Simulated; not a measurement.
## TiSe under changes of volume

One of the cells (26.120 Å³/atom); the others are scaled copies at fixed shape and fractional positions:

```
CELL_PARAMETERS angstrom
4.17836 0.00000 0.00000
0.00000 4.17836 0.00000
0.00000 0.00000 5.98442
ATOMIC_POSITIONS crystal
Se 0.00000 0.50000 0.76056
Se 0.50000 0.00000 0.23944
Ti 0.00000 0.00000 0.00000
Ti 0.50000 0.50000 0.00000
```

The cell comes from a database or a generator and needn't be the stable form of this composition.

| Quantity | Value |
| --- | --- |
| Program | unnamed code |
| Functional | PBEsol |
| Potentials or basis | built-in PAW |
| Cutoff | 420 eV (not typed: the program's choice for these potentials) |
| k mesh | 7 × 7 × 5 |
| Occupations | fermi-dirac, width 0.05 eV |
| Spin | no spin polarisation |

```tsv
volume (Å³/atom)	energy over the lowest point (meV/atom)	pressure (GPa)	largest force (eV/Å)
24.553	2.36	1.6	0.401
25.075	0.00	-0.1	0.133
25.598	2.72	-1.5	0.115
26.120	?	?	?
26.642	21.34	-4.0	0.555
27.165	36.32	-5.1	0.751
27.687	54.57	-6.0	0.931
```

**Question.** What does the run at 26.120 Å³/atom give?

**Answer.** Energy over the lowest point 10.00 meV/atom; pressure -2.8 GPa; largest force 0.344 eV/Å.

Worked out: A Birch-Murnaghan fit of order 3 (a polynomial in V^(-2/3)) to the other rows has its minimum at 25.05 Å³/atom with B0 = V·E''(V) = 75 GPa and B' = 4.4 at fixed shape and positions, which overstates the stiffness. It gives 9.99 meV/atom at 26.120 Å³/atom, against the run's 10.00, and -dE/dV = -2.9 GPa, against -2.8.

Energies are extrapolated to zero smearing.

Caveats: this functional lacks dispersion, which binds the layers, so the pressure and a relaxed spacing across them are unreliable; the PAW data sets come from PBE, with cores solved anew for the run's functional, which leaves a small shift of forces and pressure.

Time and hardware: 7 timed runs behind this (PBEsol single point; inputs of 4 atoms) took 4.6 to 9.4 s of wall time each (median 6.2 s), on one thread of Intel Xeon at 2.3 GHz. Launch command: `dft run input.yaml --threads 1 --pin off --max-ram 3584MiB --backend cpu --events-out ev --progress --plain --runs-dir out`. The hosts were shared, and the program was a development build.
